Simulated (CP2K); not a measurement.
**IPEA1-xTB run of CH7AlAsN (SMILES CN[AsH][AlH2])**

What is the energy difference between two shapes of CH7AlAsN at IPEA1-xTB? 

Program for the calculation: CP2K 2026.2.

4 further runs of the same task are left out: 1 that didn't finish, 3 set aside as unsound or not needed.

### Step 1. The structure to begin with

CH7AlAsN has 11 atoms, charge 0, and is taken as a singlet. As SMILES, `CN[AsH][AlH2]`. The shape comes from a force field and isn't a relaxed structure. This is one conformer, not always the lowest.

Bond lengths: C1–N2 1.412 Å, N2–As3 1.888 Å, As3–Al4 2.423 Å, C1–H5 1.154 Å, C1–H6 1.138 Å, C1–H7 1.114 Å, N2–H8 1.010 Å, As3–H9 1.498 Å, Al4–H10 1.661 Å, Al4–H11 1.557 Å. Some angles: C1–N2–As3 106.6°, N2–As3–Al4 94.7°, C1–N2–H8 108.9°, As3–N2–H8 105.7°, N2–C1–H5 109.2°, N2–C1–H6 113.5°, N2–C1–H7 114.4°, N2–As3–H9 94.3°, Al4–As3–H9 94.3°, As3–Al4–H10 117.3°.

### Step 2. Energy and gradient at IPEA1-xTB

gas.inp

```
&global
  project gas
  run_type ENERGY_FORCE
  print_level MEDIUM
&end global

&force_eval
  method QUICKSTEP
  &dft
    &qs
      method XTB
      eps_default 1.0E-10
      &xtb
        gfn_type TBLITE
        &tblite
          method IPEA1
        &end tblite
        check_atomic_charges F
      &end xtb
    &end qs
    &poisson
      periodic NONE
      poisson_solver ANALYTIC
    &end poisson
    &scf
      scf_guess ATOMIC
      eps_scf 1.0E-06
      max_scf 150
      added_mos 2
      &diagonalization
        algorithm STANDARD
      &end diagonalization
      &mixing
        method DIRECT_P_MIXING
        alpha 0.4
      &end mixing
    &end scf
    &print
      &moments
        periodic F
        reference COM
        max_moment 1
      &end moments
      &mo ON
        energies T
        occupation_numbers T
        ndigits 6
        &each
          qs_scf 0
        &end each
        add_last NUMERIC
      &end mo
      &hirshfeld OFF
      &end hirshfeld
    &end print
  &end dft
  &subsys
    &cell
      abc 13.3 15.8 12.7
      periodic NONE
    &end cell
    &coord
      C     -0.476100     1.868800     0.201600
      N     -0.441000     0.471100     0.400000
      As     1.188100    -0.138000    -0.333900
      Al     0.813100    -2.458500     0.252100
      H     -1.488400     2.280300     0.572500
      H     -0.469700     2.171500    -0.895600
      H      0.325600     2.429700     0.733900
      H     -1.167500     0.043000    -0.155600
      H      0.640500    -0.283300    -1.720500
      H     -0.699200    -3.082000    -0.033700
      H      1.839900    -3.359700     0.999800
    &end coord
    &topology
      &center_coordinates
      &end center_coordinates
    &end topology
  &end subsys
  &print
    &forces ON
    &end forces
  &end print
&end force_eval
```

Command:

```console
$ OMP_NUM_THREADS=1 cp2k.psmp gas.inp > gas.out
```

What it wrote:

```text
CP2K| version string:                                       CP2K version 2026.2
[...]
 GLOBAL| Method name                                                        CP2K
[...]
 GLOBAL| Run type                                                   ENERGY_FORCE
[...]
                             - Atoms:                                         11
[...]
                             - Spherical basis functions:                     42
[...]
 Number of electrons:                                                         24
[...]
  *** SCF run converged in    16 steps ***
[...]
  Fermi energy:                                                -0.28360275267116
[...]
 TB_DIPOLE| Moment [Debye]          0.25709491       0.97653859      -1.07060681
 TB_DIPOLE| Derivative [a.u.]       0.00000000       0.00000000       0.00000000
[...]
 ENERGY| Total FORCE_EVAL ( QS ) energy [hartree]            -14.303108527415821
 FORCES| Atomic forces [hartree/bohr]
 FORCES|   Atom     x               y               z               |f|
 FORCES|      1 -4.27979865E-02  6.72569108E-02 -1.17459628E-02   8.05799438E-02
 FORCES|      2  2.45886006E-03 -1.34670683E-02  1.24722479E-02   1.85193113E-02
 FORCES|      3  1.40034443E-02 -3.22211384E-02 -8.06232649E-03   3.60457948E-02
 FORCES|      4 -1.38663677E-02  8.15016481E-03 -4.53372755E-03   1.67109553E-02
 FORCES|      5  3.63066536E-02 -1.37083431E-02 -7.58023919E-03   3.95417728E-02
 FORCES|      6  5.98246195E-03 -8.21676397E-03  2.70855018E-02   2.89297333E-02
 FORCES|      7 -1.44015282E-02 -1.72457782E-02 -1.05297593E-02   2.48132366E-02
 FORCES|      8 -1.03329867E-02 -1.80682151E-03 -6.89995403E-04   1.05124360E-02
 FORCES|      9  6.30071677E-03 -5.94223109E-04  3.56379023E-03   7.26310772E-03
 FORCES|     10  2.52065850E-02  8.06286516E-03  5.90059701E-03   2.71145490E-02
 FORCES|     11 -8.85985249E-03  3.79019593E-03 -5.88012622E-03   1.12888642E-02
 FORCES| Sum    -4.33680869E-17 -1.30104261E-16  3.25260652E-16
 FORCES| Total atomic force                                       3.52990653E-16
[...]
```

Wall time 0.46 s (1 thread of Arm Neoverse N1, shared host); peak memory 0.14 GiB.

### Step 3. The distorted shape at the same level

mol.inp

```
&GLOBAL
   PROJECT mol
   RUN_TYPE ENERGY_FORCE
   PRINT_LEVEL MEDIUM
&END GLOBAL
&FORCE_EVAL
   METHOD QS
   &DFT
      &QS
         METHOD XTB
         EPS_DEFAULT 1.0E-10
         &XTB
            GFN_TYPE TBLITE
            &TBLITE
               METHOD IPEA1
            &END TBLITE
            CHECK_ATOMIC_CHARGES F
         &END XTB
      &END QS
      # no periodic images
      &POISSON
         PERIODIC NONE
         POISSON_SOLVER ANALYTIC
      &END POISSON
      &SCF
         SCF_GUESS ATOMIC
         EPS_SCF 1.0E-06
         MAX_SCF 150
         ADDED_MOS 2
         &DIAGONALIZATION
            ALGORITHM STANDARD
         &END DIAGONALIZATION
         &MIXING
            METHOD DIRECT_P_MIXING
            ALPHA 0.4
         &END MIXING
      &END SCF
      # extra output
      &PRINT
         &MOMENTS
            PERIODIC F
            REFERENCE COM
            MAX_MOMENT 1
         &END MOMENTS
         &MO ON
            ENERGIES T
            OCCUPATION_NUMBERS T
            NDIGITS 6
            &EACH
               QS_SCF 0
            &END EACH
            ADD_LAST NUMERIC
         &END MO
         &HIRSHFELD OFF
         &END HIRSHFELD
      &END PRINT
   &END DFT
   # structure
   &SUBSYS
      &CELL
         ABC 13.3 15.8 12.7
         PERIODIC NONE
      &END CELL
      &COORD
         C     -0.452754     1.832683     0.230078
         N     -0.464930     0.473225     0.403505
         As     1.186233    -0.147588    -0.326496
         Al     0.796789    -2.436125     0.247544
         H     -1.488102     2.255144     0.565824
         H     -0.457169     2.158419    -0.951643
         H      0.329604     2.456751     0.731954
         H     -1.166934     0.044216    -0.180679
         H      0.649829    -0.281251    -1.729183
         H     -0.680936    -3.077629    -0.027064
         H      1.843455    -3.376544     1.019716
      &END COORD
      &TOPOLOGY
         &CENTER_COORDINATES
         &END CENTER_COORDINATES
      &END TOPOLOGY
   &END SUBSYS
   &PRINT
      &FORCES ON
      &END FORCES
   &END PRINT
&END FORCE_EVAL
```

Command:

```console
$ OMP_NUM_THREADS=1 cp2k.psmp -i mol.inp -o mol.out
```

What it wrote:

```text
CP2K| version string:                                       CP2K version 2026.2
[...]
 GLOBAL| Method name                                                        CP2K
[...]
 GLOBAL| Run type                                                   ENERGY_FORCE
[...]
                             - Atoms:                                         11
[...]
                             - Spherical basis functions:                     42
[...]
 Number of electrons:                                                         24
[...]
  *** SCF run converged in    16 steps ***
[...]
  Fermi energy:                                                -0.28771427766118
[...]
 TB_DIPOLE| Moment [Debye]          0.25373435       1.01803019      -1.09605766
 TB_DIPOLE| Derivative [a.u.]       0.00000000       0.00000000       0.00000000
[...]
 ENERGY| Total FORCE_EVAL ( QS ) energy [hartree]            -14.288373577791509
 FORCES| Atomic forces [hartree/bohr]
 FORCES|   Atom     x               y               z               |f|
 FORCES|      1 -5.97493140E-02  1.15470892E-01 -5.79024313E-02   1.42324274E-01
 FORCES|      2  1.79480807E-02 -4.71913246E-02  1.80467342E-02   5.36175283E-02
 FORCES|      3  1.13878881E-02 -2.80289375E-02 -9.80705492E-03   3.18038309E-02
 FORCES|      4 -5.58645215E-03 -1.45174427E-03  1.34810312E-03   5.92734266E-03
 FORCES|      5  4.22959584E-02 -1.24737060E-02 -7.56831385E-03   4.47417122E-02
 FORCES|      6  7.02059966E-03 -1.60040816E-02  6.37599776E-02   6.61116797E-02
 FORCES|      7 -1.50728984E-02 -2.77623732E-02 -9.52216962E-03   3.29941411E-02
 FORCES|      8 -1.20071976E-02  5.29741914E-04 -1.07550755E-03   1.20669025E-02
 FORCES|      9  6.48620820E-03 -1.10401477E-04  7.69396959E-03   1.00638091E-02
 FORCES|     10  2.14356597E-02  7.43339464E-03  5.06224783E-03   2.32458430E-02
 FORCES|     11 -1.41585327E-02  9.58853978E-03 -1.00355551E-02   1.98271659E-02
 FORCES| Sum     6.41847686E-17  3.19189120E-16  2.11636264E-16
 FORCES| Total atomic force                                       3.88318538E-16
[...]
```

Run time: 0.5 s. Hardware: 1 thread of Arm Neoverse N1, shared host; peak memory 0.14 GiB.

### Step 4. Outcome

At IPEA1-xTB:

| quantity | value |
| --- | --- |
| first shape: total energy | -14.30311 Eh |
| first shape: dipole moment (from atomic charges alone) | 1.47 D |
| first shape: HOMO energy | -10.71 eV |
| first shape: LUMO energy | -6.82 eV |
| first shape: HOMO–LUMO gap | 3.89 eV |
| first shape: largest force on an atom | 4.144 eV/Å |
| distorted shape: total energy | -14.28837 Eh |
| distorted shape: dipole moment (from atomic charges alone) | 1.52 D |
| distorted shape: HOMO energy | -10.80 eV |
| distorted shape: LUMO energy | -6.93 eV |
| distorted shape: HOMO–LUMO gap | 3.87 eV |
| distorted shape: largest force on an atom | 7.319 eV/Å |
| energy change with the atoms displaced | 0.401 eV |

With the atoms displaced the energy rises by 0.40 eV (9.2 kcal/mol). The first shape isn't relaxed at this level, so the change isn't measured from a minimum. The largest force (first shape) is 4.14 eV/Å: the shape isn't a stationary point for this species at this level. The dipole (first shape) comes from point charges on the atoms alone, without atomic dipoles, so it is partial. The dipole (distorted shape) comes from point charges on the atoms alone, without atomic dipoles, so it is partial.
